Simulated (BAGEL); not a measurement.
# CH7BSi2 (SMILES CB1[SiH2][SiH2]1): a chain of runs

We compute a single-point energy (HF/6-31G*), then a single-point energy (NEVPT2(2,2)/6-31G*) of CH7BSi2. 

The calculation is run with BAGEL 1.2.2.

2 further runs of the same task are left out: 2 set aside as unsound or not needed.

**1. The system as given**

CH7BSi2: 11 atoms, total charge 0, spin state singlet. SMILES: `CB1[SiH2][SiH2]1`. The C1–B2 distance was set to 4.385 Å, away from the relaxed value. At this shape a bond of the SMILES string is far longer than usual.

Bond lengths: B2–Si3 1.907 Å, B2–Si4 1.907 Å, C1–H5 1.092 Å, C1–H6 1.099 Å, C1–H7 1.092 Å, Si3–H8 1.482 Å, Si3–H9 1.489 Å, Si4–H10 1.489 Å, Si4–H11 1.482 Å. Angles: Si3–B2–Si4 83.2°, B2–Si3–H8 124.3°, B2–Si3–H9 125.0°, B2–Si4–H10 124.9°, B2–Si4–H11 124.3°, H8–Si3–H9 110.7°, H10–Si4–H11 110.7°, H5–C1–H6 106.2°, H5–C1–H7 109.2°, H6–C1–H7 106.2°. A long bond or contact: Si3–Si4 2.531 Å.

**2. The energy at HF/6-31G(d) (density fitting with svp-jkfit, spherical functions) (run 1)**

hf.json reads:

```json
{ "bagel": [

{
  "title": "molecule",
  "basis": "6-31gs.json",
  "df_basis": "svp-jkfit",
  "geometry": [
    { "atom": "C", "xyz": [     0.13635697,     8.66320942,     0.58293894 ] },
    { "atom": "B", "xyz": [    -0.85151059,     0.45920345,    -0.03136945 ] },
    { "atom": "Si", "xyz": [     0.03552685,    -2.17053943,     2.26653751 ] },
    { "atom": "Si", "xyz": [     0.39740940,    -1.85741181,    -2.49217081 ] },
    { "atom": "H", "xyz": [     0.94799434,     9.28360651,     2.37685595 ] },
    { "atom": "H", "xyz": [    -1.76735313,     9.48637412,     0.49147619 ] },
    { "atom": "H", "xyz": [     1.20386326,     9.50319269,    -0.97136080 ] },
    { "atom": "H", "xyz": [    -0.90555676,    -4.80236100,     2.09192682 ] },
    { "atom": "H", "xyz": [     1.65710084,    -1.84323886,     4.54271263 ] },
    { "atom": "H", "xyz": [     2.34137067,    -1.25251048,    -4.43443132 ] },
    { "atom": "H", "xyz": [    -0.53139099,    -4.48091859,    -2.80473151 ] }
  ]
},

{
  "title": "hf"
},

{
  "title": "print",
  "file": "orbitals.molden",
  "orbitals": true
}

]}
```

The basis set 6-31G* is read from a file made from the Basis Set Exchange's data (not shown).

Started as:

```
BAGEL_NUM_THREADS=1 BAGEL hf.json > hf.out
```

What it wrote:

```text
* using 1 threads per process

  ===============================================================
  ===============================================================

  *** Geometry ***

  { "atom" : "C", "xyz" : [      0.136357,      8.663209,      0.582939 ] },
  { "atom" : "B", "xyz" : [     -0.851511,      0.459203,     -0.031369 ] },
  { "atom" : "Si", "xyz" : [      0.035527,     -2.170539,      2.266538 ] },
  { "atom" : "Si", "xyz" : [      0.397409,     -1.857412,     -2.492171 ] },
  { "atom" : "H", "xyz" : [      0.947994,      9.283607,      2.376856 ] },
  { "atom" : "H", "xyz" : [     -1.767353,      9.486374,      0.491476 ] },
  { "atom" : "H", "xyz" : [      1.203863,      9.503193,     -0.971361 ] },
  { "atom" : "H", "xyz" : [     -0.905557,     -4.802361,      2.091927 ] },
  { "atom" : "H", "xyz" : [      1.657101,     -1.843239,      4.542713 ] },
  { "atom" : "H", "xyz" : [      2.341371,     -1.252510,     -4.434431 ] },
  { "atom" : "H", "xyz" : [     -0.531391,     -4.480919,     -2.804732 ] },

  Number of auxiliary basis functions:      532

  Since a DF basis is specified, we compute 2- and 3-index integrals:
    o Being stored without compression. Storage requirement is 0.026 GB

  Number of basis functions:       78
  Number of electrons      :       46

    * METHOD: MOLECULE                             0.31

  *** RHF ***

  === Nuclear Repulsion ===
   153.3182447055

      * DIIS with orbital gradients will be used.

  === RHF iteration (6-31gs.json) ===
      0       -643.78936083          0.01657684           0.09
      1       -643.58820682          0.02230309           0.09
      2       -643.99388649          0.00794142           0.09
      3       -644.06278756          0.00306114           0.09
      4       -644.06741806          0.00236611           0.09
      5       -644.06945271          0.00173723           0.09
      6       -644.07131532          0.00040716           0.09
      7       -644.07143722          0.00006600           0.09
      8       -644.07144522          0.00003331           0.09
      9       -644.07144775          0.00001601           0.09
     10       -644.07144843          0.00000677           0.09
     11       -644.07144856          0.00000256           0.09
     12       -644.07144857          0.00000126           0.09
     13       -644.07144857          0.00000082           0.09
     14       -644.07144857          0.00000023           0.09
     15       -644.07144857          0.00000008           0.08
     16       -644.07144857          0.00000004           0.08
     17       -644.07144857          0.00000002           0.08
     18       -644.07144857          0.00000001           0.08
    * SCF iteration converged.

    * Permanent dipole moment:
           (   -0.086537,     0.925141,     0.054804) a.u.

    * METHOD: HF                                   1.84

    * METHOD: PRINT                                0.02

  ===============================================================
```

Wall time 2.3 s (1 thread of Arm Neoverse V1, shared host); peak memory 0.14 GiB.

**3. A single-point energy at NEVPT2(2,2)/6-31G(d) (density fitting with svp-jkfit, spherical functions) (run 2)**

input.json reads:

```json
{ "bagel": [

{
  "title": "molecule",
  "basis": "6-31gs.json",
  "df_basis": "svp-jkfit",
  "angstrom": false,
  "geometry": [
    { "atom": "C", "xyz": [     0.13635697,     8.66320942,     0.58293894 ] },
    { "atom": "B", "xyz": [    -0.85151059,     0.45920345,    -0.03136945 ] },
    { "atom": "Si", "xyz": [     0.03552685,    -2.17053943,     2.26653751 ] },
    { "atom": "Si", "xyz": [     0.39740940,    -1.85741181,    -2.49217081 ] },
    { "atom": "H", "xyz": [     0.94799434,     9.28360651,     2.37685595 ] },
    { "atom": "H", "xyz": [    -1.76735313,     9.48637412,     0.49147619 ] },
    { "atom": "H", "xyz": [     1.20386326,     9.50319269,    -0.97136080 ] },
    { "atom": "H", "xyz": [    -0.90555676,    -4.80236100,     2.09192682 ] },
    { "atom": "H", "xyz": [     1.65710084,    -1.84323886,     4.54271263 ] },
    { "atom": "H", "xyz": [     2.34137067,    -1.25251048,    -4.43443132 ] },
    { "atom": "H", "xyz": [    -0.53139099,    -4.48091859,    -2.80473151 ] }
  ]
},

{
  "title": "hf"
},

{
  "title": "nevpt2",
  "nstate": 1,
  "nact": 2,
  "nclosed": 22,
  "active": [23, 24],
  "maxiter": 200,
  "natocc": true,
  "ncore": 12
},

{
  "title": "print",
  "file": "orbitals.molden",
  "orbitals": true
}

]}
```

The basis set 6-31G* is read from a file made from the Basis Set Exchange's data (not shown).

Started as:

```
BAGEL_NUM_THREADS=1 BAGEL input.json > input.out
```

What it wrote:

```text
* using 1 threads per process

  ===============================================================
  ===============================================================

  *** Geometry ***

  { "atom" : "C", "xyz" : [      0.136357,      8.663209,      0.582939 ] },
  { "atom" : "B", "xyz" : [     -0.851511,      0.459203,     -0.031369 ] },
  { "atom" : "Si", "xyz" : [      0.035527,     -2.170539,      2.266538 ] },
  { "atom" : "Si", "xyz" : [      0.397409,     -1.857412,     -2.492171 ] },
  { "atom" : "H", "xyz" : [      0.947994,      9.283607,      2.376856 ] },
  { "atom" : "H", "xyz" : [     -1.767353,      9.486374,      0.491476 ] },
  { "atom" : "H", "xyz" : [      1.203863,      9.503193,     -0.971361 ] },
  { "atom" : "H", "xyz" : [     -0.905557,     -4.802361,      2.091927 ] },
  { "atom" : "H", "xyz" : [      1.657101,     -1.843239,      4.542713 ] },
  { "atom" : "H", "xyz" : [      2.341371,     -1.252510,     -4.434431 ] },
  { "atom" : "H", "xyz" : [     -0.531391,     -4.480919,     -2.804732 ] },

  Number of auxiliary basis functions:      532

  Since a DF basis is specified, we compute 2- and 3-index integrals:
    o Being stored without compression. Storage requirement is 0.026 GB

  Number of basis functions:       78
  Number of electrons      :       46

    * METHOD: MOLECULE                             0.31

  *** RHF ***

  === Nuclear Repulsion ===
   153.3182447055

      * DIIS with orbital gradients will be used.

  === RHF iteration (6-31gs.json) ===
      0       -643.78936083          0.01657684           0.09
      1       -643.58820682          0.02230309           0.09
      2       -643.99388649          0.00794142           0.08
      3       -644.06278756          0.00306114           0.09
      4       -644.06741806          0.00236611           0.09
      5       -644.06945271          0.00173723           0.09
      6       -644.07131532          0.00040716           0.09
      7       -644.07143722          0.00006600           0.09
      8       -644.07144522          0.00003331           0.09
      9       -644.07144775          0.00001601           0.09
     10       -644.07144843          0.00000677           0.09
     11       -644.07144856          0.00000256           0.09
     12       -644.07144857          0.00000126           0.08
     13       -644.07144857          0.00000082           0.08
     14       -644.07144857          0.00000023           0.08
     15       -644.07144857          0.00000008           0.08
     16       -644.07144857          0.00000004           0.08
     17       -644.07144857          0.00000002           0.08
     18       -644.07144857          0.00000001           0.09
    * SCF iteration converged.

    * Permanent dipole moment:
           (   -0.086537,     0.925141,     0.054804) a.u.

    * METHOD: HF                                   1.82

    * freezing 12 orbitals
  ---------------------------
      CASSCF calculation
  ---------------------------

    ==== Active orbitals : =====
         Orbital 23
         Orbital 24
    ============================

    * nstate   :      1
    * nclosed  :     22
    * nact     :      2
    * nvirt    :     54
  === CASSCF iteration (6-31gs.json) ===

    * Using the second-order algorithm

      0  0      -644.19879313     5.64e-03      0.03

      1  0      -644.22244315     6.94e-04      0.44

      2  0      -644.22271739     4.90e-05      0.44

      3  0      -644.22271828     7.05e-06      0.47

      4  0      -644.22271830     1.03e-06      0.47

      5  0      -644.22271830     1.52e-07      0.45

      6  0      -644.22271830     2.23e-08      0.39

      7  0      -644.22271830     3.26e-09      0.32

    * Second-order optimization converged. *

     guess   0:   closed 1.                   open ..

  === FCI iteration ===

      0  0      -644.05109439     9.55e-02      0.00
      1  0      -644.22243910     5.16e-03      0.00
      2  0 *    -644.22271830     2.78e-16      0.00

     * ci vector, state   0, <S^2> = 0.0000
       2.     0.7434737200
       .2    -0.6687651514

  === DF-NEVPT2 calculation ===

    * 3-index integral transformation done
    * assembly done

      NEVPT2 correlation energy:   -0.3397860498      0.13

          (+0)     -0.2721657679
          (+0)'    -0.0095947793
          (+1)     -0.0107082625
          (+1)'    -0.0000000000
          (+2)     -0.0000135362
          (-1)     -0.0472707262
          (-1)'     0.0000000000
          (-2)     -0.0000329776

      NEVPT2 total energy:       -644.5625043488

    * METHOD: NEVPT2                               3.48

    * METHOD: PRINT                                0.02

  ===============================================================
```

Run time: 6 s. Hardware: 1 thread of Arm Neoverse V1, shared host; peak memory 0.14 GiB.

**4. Outcome**

| quantity | value |
| --- | --- |
| run 1, HF/6-31G*: total energy | -644.07145 Eh |
| run 1, HF/6-31G*: dipole moment | 2.37 D |
| run 1, HF/6-31G*: HOMO energy | -5.58 eV |
| run 1, HF/6-31G*: LUMO energy | -1.42 eV |
| run 1, HF/6-31G*: HOMO–LUMO gap | 4.17 eV |
| run 2, NEVPT2(2,2)/6-31G*: total energy | -644.56250 Eh |

What this shows: One bond (run 1, HF/6-31G*) is far stretched, which a spin-restricted single reference describes badly; a broken-symmetry solution may lie lower.
